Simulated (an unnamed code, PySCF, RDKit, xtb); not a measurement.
# Which structure has the formula CBrCl2F?, part 2 of 2

Only the formula CBrCl2F is given. Aim: find the structure of lowest free energy at 298.15 K, then its properties.

xtb, the unnamed code and PySCF; isolated molecules. Earlier steps stand in the parts before.

### 13 Density, orbitals and dipole (PBE0/def2-TZVPD)

File input.yaml:

```yaml
crystal:
  periodic: [false, false, false]
  atoms:
    - {symbol: C, position_ang: [-1.661851, -0.840316, -1.571348]}
    - {symbol: Br, position_ang: [-2.385430, 0.320180, -2.951849]}
    - {symbol: Cl, position_ang: [-2.957345, -1.429858, -0.530497]}
    - {symbol: Cl, position_ang: [-0.451718, 0.022744, -0.622695]}
    - {symbol: F, position_ang: [-1.083442, -1.875611, -2.163494]}
basis:
  gaussian:
    orbitals: def2-TZVPD
hamiltonian:
  xc: pbe0
output:
  forces: true
  orbitals: {seedname: orbitals}
```

Launch:

```sh
$ dft run input.yaml --threads 1 --pin off --max-ram 2610MiB --events-out events.jsonl --progress --plain --runs-dir runs
```

What it wrote, shortened:

```text
Warning: RAYON_NUM_THREADS=1 ignored (pool sized by the plan → 1); use --threads N
Functional definition: PBE0
  name "PBE0"
[...]
1459 factors; their error is unknown
[...]
mean field -98827.30309536 eV, -3631.8364012026 hartree, gradient 7.1e-5 eV, S^2 0.000000; 0 other end points of the search recorded, 0 dependent functions left out
[...]
reference -98827.30314594 eV, -3631.8364030614 hartree; 42, 42 occupied and 184, 184 virtual orbitals, 1459 factors
Total energy: -98827.30314594 eV, -3631.8364030614 hartree
Atom 0 at    -1.661851    -0.840316    -1.571348 Å, force    -0.125050     0.226451     0.169350 eV/Å
Atom 1 at    -2.385430     0.320180    -2.951849 Å, force     0.015730    -0.025120     0.031724 eV/Å
Atom 2 at    -2.957345    -1.429858    -0.530497 Å, force     0.107346     0.034014    -0.072516 eV/Å
Atom 3 at    -0.451718     0.022744    -0.622695 Å, force    -0.086655    -0.078456    -0.065377 eV/Å
Atom 4 at    -1.083442    -1.875611    -2.163494 Å, force     0.088629    -0.156888    -0.063181 eV/Å
Dipole moment:    -0.032512     0.057861     0.028057 e Å
```

Run time: 48 s. Hardware: 1 thread of AMD EPYC (Zen 3), shared host; peak memory 0.77 GiB.

### 14 Frequencies after a tight-binding relaxation (GFN2-xTB)

File start.xyz:

```xyz
5
c634a
C     -1.661851    -0.840316    -1.571348
Br    -2.385430     0.320180    -2.951849
Cl    -2.957345    -1.429858    -0.530497
Cl    -0.451718     0.022744    -0.622695
F     -1.083442    -1.875611    -2.163494
```

Launch:

```sh
$ xtb start.xyz --gfn 2 --ohess tight
```

What it wrote, shortened:

```text
* xtb version 6.7.1
[...]
          :  # basis functions                  38          :
[...]
          :  # electrons                        32          :
[...]
          :  Hamiltonian                  GFN2-xTB          :
[...]
          :  net charge                          0          :
          :  unpaired electrons                  0          :
[...]
   *** convergence criteria satisfied after 14 iterations ***
[...]
   *** GEOMETRY OPTIMIZATION CONVERGED AFTER 4 ITERATIONS ***
[...]
   *** convergence criteria satisfied after 3 iterations ***
[...]
         ::                     SUMMARY                     ::
         :::::::::::::::::::::::::::::::::::::::::::::::::::::
         :: total energy             -20.031560114167 Eh    ::
         :: gradient norm              0.000556811662 Eh/a0 ::
         :: HOMO-LUMO gap              4.297711885855 eV    ::
         ::.................................................::
         :: SCC energy               -20.055613783645 Eh    ::
         :: -> isotropic ES            0.021639649784 Eh    ::
         :: -> anisotropic ES          0.001975983201 Eh    ::
         :: -> anisotropic XC         -0.008998028930 Eh    ::
         :: -> dispersion             -0.004758011703 Eh    ::
         :: repulsion energy           0.024053669478 Eh    ::
         :: add. restraining           0.000000000000 Eh    ::
         :: total charge              -0.000000000000 e     ::
         :::::::::::::::::::::::::::::::::::::::::::::::::::::
[...]
        16        2.0000           -0.4612633             -12.5516 (HOMO)
        17                         -0.3033253              -8.2539 (LUMO)
[...]
     #   Z          covCN         q      C6AA      α(0)
     1   6 C        3.475     0.349    17.021     6.179
     2  35 Br       1.375    -0.048   186.339    22.010
     3  17 Cl       1.246    -0.076   101.543    15.417
     4  17 Cl       1.246    -0.076   101.543    15.417
     5   9 F        0.926    -0.150    10.723     3.869
[...]
          | TOTAL ENERGY              -20.031560114169 Eh   |
          | TOTAL ENTHALPY            -20.015552260940 Eh   |
          | TOTAL FREE ENERGY         -20.053968186882 Eh   |
          | GRADIENT NORM               0.000556788051 Eh/α |
[...]
```

### 15 Electronic excitations (TD-PBE0/def2-SVPD)

An in-house driver calls PySCF's response routines at TD-PBE0/def2-SVPD; it has no typed input.

What it wrote:

```text
coarse grid: 30448 points
cycle   1  E = -3630.9378926532  dE = -3.270e-01  |g| = 7.365e-01  |ddm| = 3.071e+00
cycle   2  E = -3630.6247592069  dE =  3.131e-01  |g| = 1.446e+00  |ddm| = 2.014e+00
cycle   3  E = -3631.0626899177  dE = -4.379e-01  |g| = 6.854e-02  |ddm| = 1.396e+00
cycle   4  E = -3631.0629062000  dE = -2.163e-04  |g| = 4.946e-02  |ddm| = 1.106e-01
cycle   5  E = -3631.0634067461  dE = -5.005e-04  |g| = 1.119e-02  |ddm| = 5.574e-02
cycle   6  E = -3631.0634277865  dE = -2.104e-05  |g| = 1.458e-03  |ddm| = 1.022e-02
cycle   7  E = -3631.0634283179  dE = -5.314e-07  |g| = 3.659e-04  |ddm| = 2.772e-03
final grid: 59384 points
cycle   8  E = -3631.0633875348  dE = -9.952e-09  |g| = 4.099e-04  |ddm| = 1.786e-03
cycle   9  E = -3631.0633875151  dE =  1.962e-08  |g| = 5.158e-04  |ddm| = 1.290e-03
cycle  10  E = -3631.0633875782  dE = -6.310e-08  |g| = 7.936e-05  |ddm| = 6.770e-04
cycle  11  E = -3631.0633875798  dE = -1.594e-09  |g| = 1.009e-05  |ddm| = 9.684e-05
cycle  12  E = -3631.0633875799  dE = -2.728e-11  |g| = 1.366e-06  |ddm| = 1.491e-05
converged SCF energy = -3631.0633875799

Static polarisability (au): isotropic 63.855, principal 52.173 66.366 73.026

Singlet excitations
state   eV       nm        f      main configurations
  1   5.3444    232.0   0.00215   H->L 0.98
  2   5.5534    223.3   0.00671   H-1->L 0.97
  3   6.2703    197.7   0.00571   H-2->L 0.97
  4   6.7663    183.2   0.00073   H-4->L 0.48, H->L+1 0.47
  5   6.9475    178.5   0.06592   H-3->L 0.83
  6   7.0293    176.4   0.00297   H->L+1 0.49, H-4->L 0.49
  7   7.1572    173.2   0.00458   H-1->L+1 0.69, H-5->L 0.17, H-3->L 0.10
  8   7.3123    169.6   0.00761   H-5->L 0.56, H->L+2 0.25, H-1->L+1 0.10

Triplet excitations (Tamm-Dancoff, eV): 4.6953 4.8534 5.7613
```

The roots found:

```tsv
excited state	energy (eV)	strength
1	5.344	0.0022
2	5.553	0.0067
3	6.270	0.0057
4	6.766	0.0007
5	6.947	0.0659
6	7.029	0.0030
7	7.157	0.0046
8	7.312	0.0076
```

### 16 NMR shieldings (GIAO PBE0/pcSseg-1)

An in-house driver calls PySCF's response routines at GIAO PBE0/pcSseg-1; it has no typed input.

What it wrote:

```text
coarse grid: 30448 points
cycle   1  E = -3631.2735261592  dE = -4.273e-01  |g| = 1.016e+00  |ddm| = 2.323e+00
cycle   2  E = -3630.9520569983  dE =  3.215e-01  |g| = 1.547e+00  |ddm| = 1.455e+00
cycle   3  E = -3631.4058879900  dE = -4.538e-01  |g| = 2.336e-01  |ddm| = 1.108e+00
cycle   4  E = -3631.4143927828  dE = -8.505e-03  |g| = 7.902e-02  |ddm| = 2.152e-01
cycle   5  E = -3631.4153283434  dE = -9.356e-04  |g| = 2.210e-02  |ddm| = 7.741e-02
cycle   6  E = -3631.4154058725  dE = -7.753e-05  |g| = 4.092e-03  |ddm| = 1.693e-02
cycle   7  E = -3631.4154083541  dE = -2.482e-06  |g| = 9.550e-04  |ddm| = 4.624e-03
final grid: 59384 points
cycle   8  E = -3631.4153758785  dE =  7.712e-09  |g| = 1.112e-03  |ddm| = 2.693e-03
cycle   9  E = -3631.4153758202  dE =  5.828e-08  |g| = 1.346e-03  |ddm| = 2.755e-03
cycle  10  E = -3631.4153761338  dE = -3.136e-07  |g| = 1.058e-04  |ddm| = 1.332e-03
cycle  11  E = -3631.4153761360  dE = -2.176e-09  |g| = 2.768e-05  |ddm| = 1.084e-04
cycle  12  E = -3631.4153761361  dE = -1.119e-10  |g| = 8.064e-07  |ddm| = 1.769e-05
converged SCF energy = -3631.4153761361

GIAO shielding tensors (ppm)
atom      isotropic    diamagn.    paramagn.     s11        s22        s33       span
  0 C       38.749     237.054    -198.305     32.913     39.793     43.540     10.627
  1 Br    1175.643    3118.963   -1943.320    277.274    421.781   2827.873   2550.600
  2 Cl     373.239    1143.537    -770.298     64.933    124.538    930.247    865.314
  3 Cl     373.243    1145.611    -772.368     64.936    124.544    930.250    865.314
  4 F      171.811     469.693    -297.882    158.296    160.767    196.369     38.074
```

Isotropic shieldings, averaged over atoms that the bond graph makes equivalent (absolute, not shifts; non-relativistic, which misses 10 ppm and more beside bromine and heavier atoms):

```tsv
atoms	shielding (ppm)
C1	38.7
Br2	1175.6
Cl3, Cl4	373.2
F5	171.8
```

### 17 The cation at the same geometry (PBE0/def2-TZVPD)

Edit input.yaml of step 13 so:

```diff
@@ -11,6 +11,7 @@
     orbitals: def2-TZVPD
+total_charge: 1
 hamiltonian:
   xc: pbe0
-output:
-  forces: true
-  orbitals: {seedname: orbitals}
+magnetization:
+  spin_polarized: true
+  initial_magnetization: 1
```

Launch:

```sh
$ dft run input.yaml --threads 1 --pin off --max-ram 2610MiB --events-out events.jsonl --progress --plain --runs-dir runs
```

What it wrote:

```text
Warning: RAYON_NUM_THREADS=1 ignored (pool sized by the plan → 1); use --threads N
Functional definition: PBE0
  name "PBE0"
  parameter a = 0.25
  parameter kappa = 0.804
  parameter beta = 0.06672455060314922
  exchange = (1 - a)*pbe_x(kappa = kappa, mu = beta*pi^2/3) + a*exact_x
  correlation = pbe_c(beta = beta)
1459 factors; their error is unknown
mean field evaluation 1: about -98810.3590 eV, gradient 3.9e1 eV
mean field evaluation 2: about -98776.1222 eV, gradient 9.7e1 eV
mean field evaluation 4: about -98815.4387 eV, gradient 1.0e1 eV
mean field evaluation 8: about -98816.0475 eV, gradient 1.4e-1 eV
mean field evaluation 16: about -98816.4245 eV, gradient 2.7e-3 eV
mean field evaluation 32: about -98816.4245 eV, gradient 1.0e-5 eV
mean field -98816.42452596 eV, -3631.4366211507 hartree, gradient 8.7e-6 eV, S^2 0.754381; 4 other end points of the search recorded, 0 dependent functions left out
reference -98816.42456690 eV, -3631.4366226553 hartree; 42, 41 occupied and 184, 185 virtual orbitals, 1459 factors
Total energy: -98816.42456690 eV, -3631.4366226553 hartree
```

It took 3.3 min on 1 thread of AMD EPYC (Zen 3), shared host; peak memory 0.77 GiB.

Difference from the parent: 10.88 eV.

### 18 The anion at the same geometry (PBE0/def2-TZVPD)

Edit input.yaml of step 17 so:

```diff
@@ -11,5 +11,3 @@
     orbitals: def2-TZVPD
-total_charge: 1
-hamiltonian:
-  xc: pbe0
+total_charge: -1
 magnetization:
@@ -17 +15,5 @@
   initial_magnetization: 1
+hamiltonian:
+  xc: {name: PBE0}
+scf:
+  lower_state_search: off
```

Launch:

```sh
$ dft run input.yaml --threads 1 --pin off --max-ram 2610MiB --events-out events.jsonl --progress --plain --runs-dir runs
```

What it wrote, shortened:

```text
Warning: RAYON_NUM_THREADS=1 ignored (pool sized by the plan → 1); use --threads N
Functional definition: PBE0
  name "PBE0"
[...]
1459 factors; their error is unknown
[...]
mean field -98827.43378495 eV, -3631.8412039564 hartree, gradient 6.6e-6 eV, S^2 0.753084; 0 other end points of the search recorded, 0 dependent functions left out
reference -98827.43382316 eV, -3631.8412053605 hartree; 43, 42 occupied and 183, 184 virtual orbitals, 1459 factors
Total energy: -98827.43382316 eV, -3631.8412053605 hartree
Checks for a lower state left out: stability, starts, cluster_reference, orbital_swaps, neighbouring_geometries, increment
```

It took 55 s on 1 thread of AMD EPYC (Zen 3), shared host; peak memory 0.66 GiB.

Parent less the species with the added electron: 0.13 eV.

### 19 The triplet at the same geometry (PBE0/def2-TZVPD)

Edit input.yaml of step 18 so:

```diff
@@ -11,9 +11,6 @@
     orbitals: def2-TZVPD
-total_charge: -1
+hamiltonian:
+  xc: pbe0
 magnetization:
   spin_polarized: true
-  initial_magnetization: 1
-hamiltonian:
-  xc: {name: PBE0}
-scf:
-  lower_state_search: off
+  initial_magnetization: 2
```

Launch:

```sh
$ dft run input.yaml --threads 1 --pin off --max-ram 2610MiB --events-out events.jsonl --progress --plain --runs-dir runs
```

What it wrote:

```text
Warning: RAYON_NUM_THREADS=1 ignored (pool sized by the plan → 1); use --threads N
Functional definition: PBE0
  name "PBE0"
  parameter a = 0.25
  parameter kappa = 0.804
  parameter beta = 0.06672455060314922
  exchange = (1 - a)*pbe_x(kappa = kappa, mu = beta*pi^2/3) + a*exact_x
  correlation = pbe_c(beta = beta)
1459 factors; their error is unknown
mean field evaluation 1: about -98820.8299 eV, gradient 1.8e1 eV
mean field evaluation 2: about -98818.7289 eV, gradient 2.9e1 eV
mean field evaluation 4: about -98822.0564 eV, gradient 2.6e0 eV
mean field evaluation 8: about -98822.1450 eV, gradient 2.6e-1 eV
mean field evaluation 16: about -98822.5253 eV, gradient 5.8e-4 eV
```

It took 5 min on 1 thread of AMD EPYC (Zen 3), shared host.

Time ran out before the run finished.

### 20 Summary of results

The summary covers parts 1 to 2.

| quantity | value |
| --- | --- |
| lowest structure found | FC(Cl)(Cl)Br, singlet, Cs |
| next finalist | [Cl].[F][C]([Cl])[Br] ‡, singlet, 56.3 kcal/mol higher in G |
| share at equilibrium, among the finalists | 100.0 % |
| funnel | 11 starts, 10 minima at GFN2-xTB, 8 screening runs, 3 relaxed, 2 ranked |
| harmonic wavenumbers, lowest and highest (PBE0-D3(BJ)/def2-SVP) | 205 and 1175 cm⁻¹ |
| rotational constants, same geometry | 0.08049, 0.04943, 0.03927 cm⁻¹ |
| dipole moment (PBE0/def2-TZVPD) | 0.35 D |
| HOMO energy (PBE0/def2-TZVPD) | -8.72 eV |
| LUMO energy (PBE0/def2-TZVPD) | -1.85 eV |
| HOMO–LUMO gap (PBE0/def2-TZVPD) | 6.87 eV |
| lowest excitation (TD-PBE0/def2-SVPD) | 5.34 eV (f = 0.002) |
| strongest of the states computed, same level | 6.95 eV (f = 0.066) |
| lowest triplet excitation, same level, Tamm-Dancoff | 4.70 eV |
| vertical ionisation energy | 10.88 eV |
| vertical electron affinity | 0.13 eV |

In words: The search ends on `FC(Cl)(Cl)Br`. Among the finalists first place is clear (56.3 kcal/mol); structures outside the list aren't covered. PBE0-D3(BJ)/def2-SVP, HF/def2-SVP and MP2/def2-SVP already put its bonding pattern lowest among the structures in one piece. A large T1 diagnostic among the finalists warns that one reference determinant may not suffice. It concerns: the finalist [Cl].[F][C]([Cl])[Br] ‡ (singlet). The search is not exhaustive (a finite list of starts, one conformer a finalist), so a lower isomer can't be ruled out.

‡ marks the bonded skeleton alone, with all bonds drawn single: no Lewis structure was assigned that passes a check against the bond lengths.
